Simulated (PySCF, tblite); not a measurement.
# CH9FGe2N2: geometry, infrared bands and NMR shifts

Wanted: the infrared bands and NMR shifts of CH9FGe2N2 (`C[NH][Ge@H]([F])[GeH2][NH2]`), by calculation.

Computed with tblite 0.8.0 and PySCF 2.14.0, with density-fitted response routines of our own, on a single molecule in the gas phase. Atoms are numbered from 0 throughout.

## 1. The starting structure

15 atoms, charge 0, multiplicity 1; geometry from: force field or distance geometry start.

Bonds of the start (Å): C0–N1 1.43, N1–Ge2 1.87, Ge2–F3 1.77, Ge2–Ge4 2.39, Ge4–N5 1.84, C0–H6 1.11, C0–H7 1.12, C0–H8 1.11, N1–H9 1.06, Ge2–H10 1.55, Ge4–H11 1.54, Ge4–H12 1.55, N5–H13 1.03, N5–H14 1.03.

## 2. Geometry optimisation with GFN2-xTB

Job settings and geometry (Å):

```
{"job": {"kind": "relax", "xc": "GFN2-xTB", "basis": "xTB"}, "charge": 0, "multiplicity": 1}
C     -2.602500    -0.174600    -0.507700
N     -1.755400    -0.066700     0.637200
Ge    -0.127900     0.774100     0.283100
F     -0.291900     1.515000    -1.312200
Ge     1.642100    -0.819200     0.136300
N      3.216800     0.124700     0.246000
H     -2.364200     0.605000    -1.265300
H     -3.669600    -0.078600    -0.177500
H     -2.477100    -1.184000    -0.962400
H     -2.237200     0.409600     1.450600
H      0.235200     1.824300     1.366800
H      1.509500    -1.681900    -1.138200
H      1.564800    -1.769600     1.353100
H      3.278500     0.971000    -0.337700
H      4.074400    -0.441000     0.277700
```

Run with:

```sh
> OMP_NUM_THREADS=1 python probes_run.py task.json out
```

One launch serves the whole session: the jobs run in the order shown.

The program printed:

```text
step      E/eV     max force
  0    -576.86610    2.224
  1    -577.00670    0.861
  2    -577.05923    0.623
  3    -577.10663    0.408
  4    -577.12111    0.422
  5    -577.13780    0.370
  6    -577.15552    0.544
  7    -577.17397    0.430
  8    -577.18599    0.290
  9    -577.19492    0.302
 10    -577.20031    0.223
 11    -577.20387    0.147
 12    -577.20688    0.163
 13    -577.20993    0.211
 14    -577.21294    0.187
 15    -577.21524    0.118
 16    -577.21670    0.112
 17    -577.21768    0.088
 18    -577.21870    0.107
 19    -577.22009    0.117
 20    -577.22201    0.157
 21    -577.22471    0.199
 22    -577.22862    0.211
 23    -577.23395    0.218
 24    -577.24003    0.196
 25    -577.24726    0.238
 26    -577.25442    0.224
 27    -577.26076    0.266
 28    -577.26832    0.320
 29    -577.27456    0.522
 30    -577.28627    0.447
 31    -577.29482    0.302
 32    -577.30553    0.185
 33    -577.30847    0.158
 34    -577.31406    0.178
 35    -577.31673    0.137
 36    -577.31892    0.110
 37    -577.32144    0.142
 38    -577.32461    0.167
 39    -577.32851    0.181
 40    -577.33277    0.198
 41    -577.33710    0.154
 42    -577.34093    0.151
 43    -577.34448    0.252
 44    -577.34808    0.239
 45    -577.35275    0.192
 46    -577.35694    0.188
 47    -577.36101    0.159
 48    -577.36488    0.155
 49    -577.36876    0.198
 50    -577.37215    0.184
 51    -577.37462    0.138
 52    -577.37629    0.115
 53    -577.37744    0.080
 54    -577.37851    0.091
 55    -577.37969    0.099
 56    -577.38081    0.078
 57    -577.38180    0.087
 58    -577.38280    0.095
 59    -577.38403    0.095
 60    -577.38544    0.104
 61    -577.38678    0.087
 62    -577.38790    0.078
 63    -577.38900    0.089
 64    -577.39036    0.091
 65    -577.39219    0.103
 66    -577.39388    0.103
 67    -577.39533    0.086
 68    -577.39680    0.085
 69    -577.39850    0.101
 70    -577.40048    0.117
 71    -577.40247    0.123
 72    -577.40409    0.110
 73    -577.40543    0.142
 74    -577.40674    0.096
 75    -577.40835    0.079
 76    -577.40949    0.076
 77    -577.41036    0.068
 78    -577.41103    0.055
 79    -577.41147    0.047
 80    -577.41176    0.034
 81    -577.41201    0.038
 82    -577.41227    0.043
 83    -577.41249    0.039
 84    -577.41266    0.031
 85    -577.41285    0.039
 86    -577.41312    0.040
 87    -577.41348    0.051
 88    -577.41378    0.038
 89    -577.41396    0.030
 90    -577.41407    0.028
 91    -577.41420    0.042
 92    -577.41438    0.055
 93    -577.41458    0.051
 94    -577.41476    0.034
 95    -577.41492    0.034
 96    -577.41509    0.032
 97    -577.41529    0.040
 98    -577.41550    0.035
 99    -577.41567    0.031
100    -577.41579    0.022
101    -577.41586    0.018
102    -577.41591    0.017
103    -577.41598    0.024
104    -577.41608    0.028
105    -577.41617    0.021
106    -577.41623    0.017
107    -577.41627    0.017
108    -577.41631    0.016
109    -577.41636    0.017
110    -577.41644    0.023
111    -577.41652    0.024
112    -577.41660    0.030
113    -577.41668    0.034
114    -577.41681    0.033
115    -577.41700    0.041
116    -577.41718    0.044
117    -577.41730    0.028
118    -577.41736    0.021
119    -577.41741    0.020
120    -577.41746    0.025
121    -577.41754    0.032
122    -577.41764    0.038
123    -577.41777    0.035
124    -577.41788    0.023
125    -577.41795    0.017
126    -577.41797    0.014
127    -577.41798    0.012
128    -577.41799    0.012
129    -577.41802    0.014
130    -577.41805    0.023
131    -577.41812    0.031
132    -577.41820    0.028
133    -577.41828    0.016
134    -577.41833    0.015
135    -577.41836    0.015
136    -577.41840    0.015
137    -577.41844    0.016
138    -577.41850    0.018
139    -577.41857    0.021
140    -577.41867    0.027
141    -577.41880    0.027
142    -577.41891    0.022
143    -577.41897    0.018
144    -577.41899    0.014
145    -577.41900    0.008
```

Relaxation path: (not every step is listed)

```csv
step,energy from step 0 (eV),largest force (eV/Å)
0,0.0000,2.2238
1,-0.1406,0.8609
2,-0.1931,0.6230
3,-0.2405,0.4082
4,-0.2550,0.4222
5,-0.2717,0.3701
6,-0.2894,0.5442
7,-0.3079,0.4303
8,-0.3199,0.2899
21,-0.3586,0.1985
34,-0.4480,0.1784
47,-0.4949,0.1587
60,-0.5193,0.1040
73,-0.5393,0.1424
86,-0.5470,0.0404
99,-0.5496,0.0313
112,-0.5505,0.0299
125,-0.5519,0.0171
138,-0.5524,0.0185
140,-0.5526,0.0269
141,-0.5527,0.0269
142,-0.5528,0.0216
143,-0.5529,0.0178
144,-0.5529,0.0138
145,-0.5529,0.0083
```

Close pairs (by a distance rule), those that changed most:

```csv
bond,before (Å),after (Å),change (Å)
Ge2–F3,1.767,1.822,+0.055
N1–Ge2,1.866,1.810,-0.055
N1–H9,1.059,1.011,-0.048
Ge4–H12,1.546,1.509,-0.037
Ge2–H10,1.552,1.521,-0.031
Ge4–N5,1.839,1.809,-0.030
C0–H7,1.121,1.093,-0.029
C0–N1,1.428,1.453,+0.025
```

The end geometry stands in the next job.

## 3. Vibrational analysis with GFN2-xTB

Job settings and geometry (Å):

```
{"job": {"kind": "ir", "xc": "GFN2-xTB", "basis": "xTB"}, "charge": 0, "multiplicity": 1}
C     -2.367500    -0.505320    -0.349591
N     -1.827199     0.566673     0.469705
Ge    -0.077588     1.030779     0.496925
F      0.186089     2.330809    -0.752224
Ge     1.398739    -0.785250    -0.025499
N      3.077918    -0.164072     0.236609
H     -2.613695    -0.187368    -1.367832
H     -3.269348    -0.909428     0.116262
H     -1.624886    -1.304298    -0.409559
H     -2.486241     1.328458     0.553762
H      0.065945     1.927935     1.716960
H      1.148174    -1.350311    -1.425142
H      1.262898    -1.955783     0.917618
H      3.271496     0.757682    -0.131967
H      3.850785    -0.772516     0.003852
```

The program printed:

```text
mode    cm-1     km/mol
  1      29.3      2.30
  2      61.7      1.74
  3      84.6      2.00
  4     102.3      8.06
  5     126.5     10.20
  6     138.3      7.49
  7     189.0     16.66
  8     215.0     26.68
  9     241.0      2.04
 10     278.0     13.59
 11     389.7     36.46
 12     404.3    146.69
 13     464.1    131.95
 14     518.7    215.38
 15     575.0    388.94
 16     600.9     88.80
 17     610.2    251.88
 18     642.0     63.38
 19     661.4     77.58
 20     671.4     17.13
 21     794.3    261.24
 22     838.0    157.33
 23    1038.8     23.91
 24    1098.4     35.58
 25    1113.9     26.35
 26    1311.0     23.36
 27    1418.5      0.93
 28    1478.5      6.74
 29    1481.0     29.10
 30    1498.9      2.77
 31    1752.4    260.07
 32    1814.3    801.14
 33    1924.9    487.83
 34    2916.9     52.59
 35    2960.9     60.04
 36    2964.0     36.71
 37    3401.7      2.09
 38    3407.0      2.72
 39    3434.9      1.73
```

Which atoms move in the most intense modes:

```csv
cm⁻¹,km/mol,atoms
519,215.4,"N5 32 %, H13 30 %, H14 23 %"
575,388.9,"H10 56 %, H12 13 %"
610,251.9,"N1 31 %, H9 26 %, H11 14 %"
794,261.2,"H13 30 %, H14 25 %, H12 17 %, H11 11 %"
838,157.3,"H12 50 %, H11 39 %"
1752,260.1,H11 92 %
1814,801.1,H10 94 %
1925,487.8,H12 96 %
```

## 4. NMR shieldings: PBE0/pcSseg-1

Same as in step 3 but for these lines:

```diff
@@ -1,2 +1,2 @@
-{"job": {"kind": "ir", "xc": "GFN2-xTB", "basis": "xTB"}, "charge": 0, "multiplicity": 1}
+{"job": {"kind": "nmr", "xc": "PBE0", "basis": "pcSseg-1"}, "charge": 0, "multiplicity": 1}
 C     -2.367500    -0.505320    -0.349591
```

Method: GIAO PBE0/pcSseg-1 NMR shielding, non-relativistic, gas phase.

The program printed:

```text
coarse grid: 57800 points
cycle   1  E = -4405.4727958712  dE = -9.605e-01  |g| = 1.422e+00  |ddm| = 3.584e+00
cycle   2  E = -4405.1706908148  dE =  3.021e-01  |g| = 1.914e+00  |ddm| = 1.898e+00
cycle   3  E = -4405.6508674417  dE = -4.802e-01  |g| = 3.268e-01  |ddm| = 1.405e+00
cycle   4  E = -4405.6663194653  dE = -1.545e-02  |g| = 9.601e-02  |ddm| = 2.368e-01
cycle   5  E = -4405.6673119098  dE = -9.924e-04  |g| = 2.900e-02  |ddm| = 7.361e-02
cycle   6  E = -4405.6674897489  dE = -1.778e-04  |g| = 7.028e-03  |ddm| = 2.460e-02
cycle   7  E = -4405.6674980181  dE = -8.269e-06  |g| = 1.445e-03  |ddm| = 5.653e-03
final grid: 119224 points
cycle   8  E = -4405.6674663542  dE =  6.285e-09  |g| = 1.818e-03  |ddm| = 2.973e-03
cycle   9  E = -4405.6674658860  dE =  4.682e-07  |g| = 2.540e-03  |ddm| = 3.136e-03
cycle  10  E = -4405.6674669409  dE = -1.055e-06  |g| = 2.046e-04  |ddm| = 1.710e-03
cycle  11  E = -4405.6674669511  dE = -1.022e-08  |g| = 4.901e-05  |ddm| = 2.207e-04
cycle  12  E = -4405.6674669513  dE = -2.310e-10  |g| = 4.595e-06  |ddm| = 2.498e-05
converged SCF energy = -4405.6674669513

GIAO shielding tensors (ppm)
atom      isotropic    diamagn.    paramagn.     s11        s22        s33       span
  0 C      148.983     244.907     -95.924    129.343    133.660    183.944     54.601
  1 N      209.068     325.520    -116.451    163.612    211.632    251.961     88.349
  2 Ge    1259.829    2755.485   -1495.655   1150.396   1292.151   1336.942    186.546
  3 F      342.348     478.189    -135.841    265.624    369.102    392.317    126.693
  4 Ge    1473.427    2757.329   -1283.902   1338.445   1424.429   1657.408    318.963
  5 N      281.177     316.418     -35.241    242.771    268.127    332.632     89.862
  6 H       28.414      29.260      -0.846     23.501     25.965     35.776     12.275
  7 H       28.523      27.877       0.646     23.472     25.975     36.122     12.649
  8 H       29.254      31.129      -1.875     23.720     30.256     33.785     10.065
  9 H       30.339      31.713      -1.374     21.401     28.572     41.043     19.642
 10 H       25.737      28.400      -2.664     19.257     20.620     37.334     18.077
 11 H       26.136      29.695      -3.559     18.834     22.159     37.414     18.580
 12 H       26.843      29.390      -2.547     19.923     22.454     38.153     18.230
 13 H       31.794      31.106       0.688     21.917     29.559     43.907     21.990
 14 H       31.975      28.760       3.215     22.620     27.179     46.125     23.505
```

Wall time 66 s (1 thread of AMD EPYC 7R43, shared host); peak memory 0.81 GiB.

Shifts follow as δ = σ(reference) − σ, with reference shieldings (ppm) from runs at the same level and on the same kind of geometry: 1H TMS 31.72, 13C TMS 186.9, 19F CFCl3 170.9, 15N NH3 267.7, 73Ge GeMe4 1331. The references are single molecules in the gas phase, so shifts against H2O, NH3, PH3, H3PO4 or CFCl3 are not on the usual liquid scales and can be off by tens of ppm. Atoms listed in one row are averaged.

```csv
atoms,environment,σ (ppm),δ (ppm)
C0,methyl carbon bonded to N,149.0,37.9
H10,"hydrogen on a germanium bonded to F, Ge, N",25.74,5.98
H11,"hydrogen on a germanium bonded to Ge, N",26.14,5.58
H12,"hydrogen on a germanium bonded to Ge, N",26.84,4.87
"H6, H7, H8",hydrogen on a methyl carbon bonded to N,28.73,2.99
H9,"hydrogen on a nitrogen bonded to C, Ge",30.34,1.38
"H13, H14",hydrogen on a nitrogen bonded to Ge,31.88,-0.17
N1,"nitrogen bonded to C, Ge, H",209.1,58.7
N5,"nitrogen bonded to Ge, 2 H",281.2,-13.4
Ge2,"germanium bonded to F, Ge, N, H",1260,71
Ge4,"germanium bonded to Ge, N, 2 H",1473,-142
F3,fluorine bonded to Ge,342.3,-171.4
```

Charges from the same density, by scheme (e):

```csv
atoms,Mulliken,IAO,Hirshfeld,ESP fit
C0,-0.09,-0.29,-0.07,0.04
N1,-0.75,-0.63,-0.25,-0.79
Ge2,0.84,0.88,0.40,0.57
F3,-0.53,-0.57,-0.31,-0.38
Ge4,0.30,0.50,0.30,0.53
N5,-0.67,-0.80,-0.32,-1.04
```

Mayer bond orders: C0–N1 0.96, N1–Ge2 0.95, Ge2–F3 0.75, Ge2–Ge4 0.91, Ge4–N5 0.97.

## 5. Summary of results

| quantity | value |
| --- | --- |
| strongest single infrared mode (GFN2-xTB) | 1814 cm⁻¹, 801 km/mol |
| zero-point energy (GFN2-xTB) | 62.4 kcal/mol |
| 13C shifts against TMS (PBE0/pcSseg-1) | 37.9 ppm |
| 1H shifts against TMS (PBE0/pcSseg-1, means over atoms taken as alike) | 5.98, 5.58, 4.87, 2.99, 1.38, -0.17 ppm |
| 15N shifts against NH3 (PBE0/pcSseg-1) | 58.7, -13.4 ppm |
| 73Ge shifts against GeMe4 (PBE0/pcSseg-1) | 71, -142 ppm |
| 19F shifts against CFCl3 (PBE0/pcSseg-1) | -171.4 ppm |

**Reading.** The optimisation took 145 steps and gained 0.553 eV; among the close pairs (by a distance rule), Ge2–F3 changed most, from 1.767 to 1.822 Å. All 39 modes are real, so the xTB geometry is a minimum. The strongest single mode, at 1814 cm⁻¹, moves mainly H10. Unscaled tight-binding wavenumbers are off by several per cent, some by more. Its intensities can rank the bands wrongly. At PBE0/pcSseg-1: The largest span, 319 ppm, is at Ge4, where the paramagnetic term is -1284 ppm. Spin-orbit coupling is left out, which matters for shieldings and couplings at and beside the heavy atoms.
